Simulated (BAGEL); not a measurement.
# HF/STO-3G (density fitting with qzvpp-jkfit) run of C2H2F2Si (SMILES C#C[SiH](F)F)

What is the energy change on altering one bond length of C2H2F2Si at HF/STO-3G (density fitting with qzvpp-jkfit)? 

Program for the calculation: BAGEL 1.2.2.

20 further runs of the same task are left out: 20 set aside as unsound or not needed.

### 1 Starting point

C2H2F2Si has 7 atoms, charge 0, and is taken as a singlet. As SMILES, `C#C[SiH](F)F`. The coordinates come from a PBE0-D4/def2-TZVP relaxation.

Bond lengths: C1–C2 1.205 Å, C2–Si3 1.807 Å, Si3–F4 1.582 Å, Si3–F5 1.582 Å, C1–H6 1.067 Å, Si3–H7 1.469 Å. Angles: C1–C2–Si3 177.5°, C2–Si3–F4 109.1°, C2–Si3–F5 109.1°, F4–Si3–F5 107.6°, C2–C1–H6 179.6°, C2–Si3–H7 112.9°, F4–Si3–H7 109.0°, F5–Si3–H7 109.0°.

### 2 The energy at HF/STO-3G (density fitting with qzvpp-jkfit)

input.json

```json
{ "bagel": [

{
  "title": "molecule",
  "basis": "sto-3g",
  "df_basis": "qzvpp-jkfit",
  "angstrom": true,
  "geometry": [
    { "atom": "C", "xyz": [    0.018800,    0.918500,    1.732500 ] },
    { "atom": "C", "xyz": [   -0.002200,    0.352300,    0.669000 ] },
    { "atom": "Si", "xyz": [    0.043800,   -0.502700,   -0.922800 ] },
    { "atom": "F", "xyz": [   -0.825500,   -1.820800,   -0.828400 ] },
    { "atom": "F", "xyz": [   -0.609800,    0.422400,   -2.027000 ] },
    { "atom": "H", "xyz": [    0.030200,    1.420300,    2.673700 ] },
    { "atom": "H", "xyz": [    1.406000,   -0.858000,   -1.342700 ] }
  ]
},
{ "title": "hf" },
{ "title": "print", "file": "orbitals.molden", "orbitals": true }

]}
```

Started as:

```sh
BAGEL_NUM_THREADS=1 BAGEL input.json > input.out
```

Log:

```text
* using 1 threads per process

  ===============================================================
  ===============================================================

  *** Geometry ***

  { "atom" : "C", "xyz" : [      0.035527,      1.735713,      3.273951 ] },
  { "atom" : "C", "xyz" : [     -0.004157,      0.665751,      1.264227 ] },
  { "atom" : "Si", "xyz" : [      0.082770,     -0.949965,     -1.743839 ] },
  { "atom" : "F", "xyz" : [     -1.559969,     -3.440813,     -1.565449 ] },
  { "atom" : "F", "xyz" : [     -1.152355,      0.798220,     -3.830475 ] },
  { "atom" : "H", "xyz" : [      0.057070,      2.683978,      5.052561 ] },
  { "atom" : "H", "xyz" : [      2.656955,     -1.621385,     -2.537335 ] },

  Number of auxiliary basis functions:      468

  Since a DF basis is specified, we compute 2- and 3-index integrals:
    o Being stored without compression. Storage requirement is 0.004 GB

  Number of basis functions:       31
  Number of electrons      :       46

    * METHOD: MOLECULE                             0.16

  *** RHF ***

  === Nuclear Repulsion ===
   210.9345430132

      * DIIS with orbital gradients will be used.

  === RHF iteration (sto-3g) ===
      0       -557.52075771          0.01482644           0.02
      1       -557.61308519          0.00349309           0.02
      2       -557.61686342          0.00193022           0.02
      3       -557.61781441          0.00064657           0.02
      4       -557.61799411          0.00007460           0.02
      5       -557.61799826          0.00000861           0.02
      6       -557.61799830          0.00000139           0.02
      7       -557.61799830          0.00000051           0.02
      8       -557.61799830          0.00000018           0.02
      9       -557.61799830          0.00000011           0.02
     10       -557.61799830          0.00000006           0.02
     11       -557.61799830          0.00000002           0.02
     12       -557.61799830          0.00000000           0.02
    * SCF iteration converged.

    * Permanent dipole moment:
           (   -0.410945,    -0.095436,    -0.252856) a.u.

    * METHOD: HF                                   0.33

    * METHOD: PRINT                                0.00

  ===============================================================
```

It took 0.62 s on 1 thread of Arm Neoverse V1, shared host.

### 3 The distorted shape, same level

calc.json

```json
{ "bagel" : [

{
  "title" : "molecule",
  "basis" : "sto-3g",
  "df_basis" : "qzvpp-jkfit",
  "angstrom" : true,
  "geometry" : [
    { "atom" : "C", "xyz" : [       0.005000,       1.174991,       2.210024 ] },
    { "atom" : "C", "xyz" : [      -0.016000,       0.608791,       1.146524 ] },
    { "atom" : "Si", "xyz" : [       0.043800,      -0.502700,      -0.922800 ] },
    { "atom" : "F", "xyz" : [      -0.825500,      -1.820800,      -0.828400 ] },
    { "atom" : "F", "xyz" : [      -0.609800,       0.422400,      -2.027000 ] },
    { "atom" : "H", "xyz" : [       0.016400,       1.676791,       3.151224 ] },
    { "atom" : "H", "xyz" : [       1.406000,      -0.858000,      -1.342700 ] }
  ]
},

{
  "title" : "hf"
},

{
  "title" : "print",
  "file" : "orbitals.molden",
  "orbitals" : true
}

]}
```

Started as:

```sh
BAGEL_NUM_THREADS=1 BAGEL calc.json > calc.out
```

Log:

```text
* using 1 threads per process

  ===============================================================
  ===============================================================

  *** Geometry ***

  { "atom" : "C", "xyz" : [      0.009449,      2.220411,      4.176340 ] },
  { "atom" : "C", "xyz" : [     -0.030236,      1.150448,      2.166616 ] },
  { "atom" : "Si", "xyz" : [      0.082770,     -0.949965,     -1.743839 ] },
  { "atom" : "F", "xyz" : [     -1.559969,     -3.440813,     -1.565449 ] },
  { "atom" : "F", "xyz" : [     -1.152355,      0.798220,     -3.830475 ] },
  { "atom" : "H", "xyz" : [      0.030992,      3.168676,      5.954950 ] },
  { "atom" : "H", "xyz" : [      2.656955,     -1.621385,     -2.537335 ] },

  Number of auxiliary basis functions:      468

  Since a DF basis is specified, we compute 2- and 3-index integrals:
    o Being stored without compression. Storage requirement is 0.004 GB

  Number of basis functions:       31
  Number of electrons      :       46

    * METHOD: MOLECULE                             0.16

  *** RHF ***

  === Nuclear Repulsion ===
   197.5998813238

      * DIIS with orbital gradients will be used.

  === RHF iteration (sto-3g) ===
      0       -557.41067115          0.01671319           0.02
      1       -557.52525780          0.00354377           0.02
      2       -557.53021349          0.00099616           0.02
      3       -557.53088251          0.00030056           0.02
      4       -557.53090787          0.00015031           0.02
      5       -557.53091517          0.00002310           0.02
      6       -557.53091550          0.00000288           0.02
      7       -557.53091550          0.00000092           0.02
      8       -557.53091550          0.00000026           0.02
      9       -557.53091550          0.00000007           0.02
     10       -557.53091550          0.00000004           0.02
     11       -557.53091550          0.00000002           0.02
     12       -557.53091550          0.00000001           0.02
     13       -557.53091550          0.00000000           0.02
    * SCF iteration converged.

    * Permanent dipole moment:
           (   -0.405477,     0.319786,     0.525232) a.u.

    * METHOD: HF                                   0.37

    * METHOD: PRINT                                0.00

  ===============================================================
```

Run time: 0.64 s. Hardware: 1 thread of Arm Neoverse V1, shared host.

### 4 Summary of results

At HF/STO-3G (density fitting with qzvpp-jkfit):

```
                                                          quantity          value
                                         first shape: total energy  -557.61800 Eh
                                        first shape: dipole moment         1.25 D
                                          first shape: HOMO energy       -9.34 eV
                                          first shape: LUMO energy        9.52 eV
                                        first shape: HOMO–LUMO gap       18.86 eV
                                     distorted shape: total energy  -557.53092 Eh
                                    distorted shape: dipole moment         1.87 D
                                      distorted shape: HOMO energy       -8.26 eV
                                      distorted shape: LUMO energy        6.39 eV
                                    distorted shape: HOMO–LUMO gap       14.65 eV
energy change with the C2–Si3 bond stretched from 1.807 to 2.350 Å       2.370 eV
```

What this shows: With the C2–Si3 bond stretched from 1.807 to 2.350 Å the energy rises by 2.37 eV (55 kcal/mol). The first shape isn't relaxed at this level, so the change isn't measured from a minimum. The minimal basis adds a large error of its own.
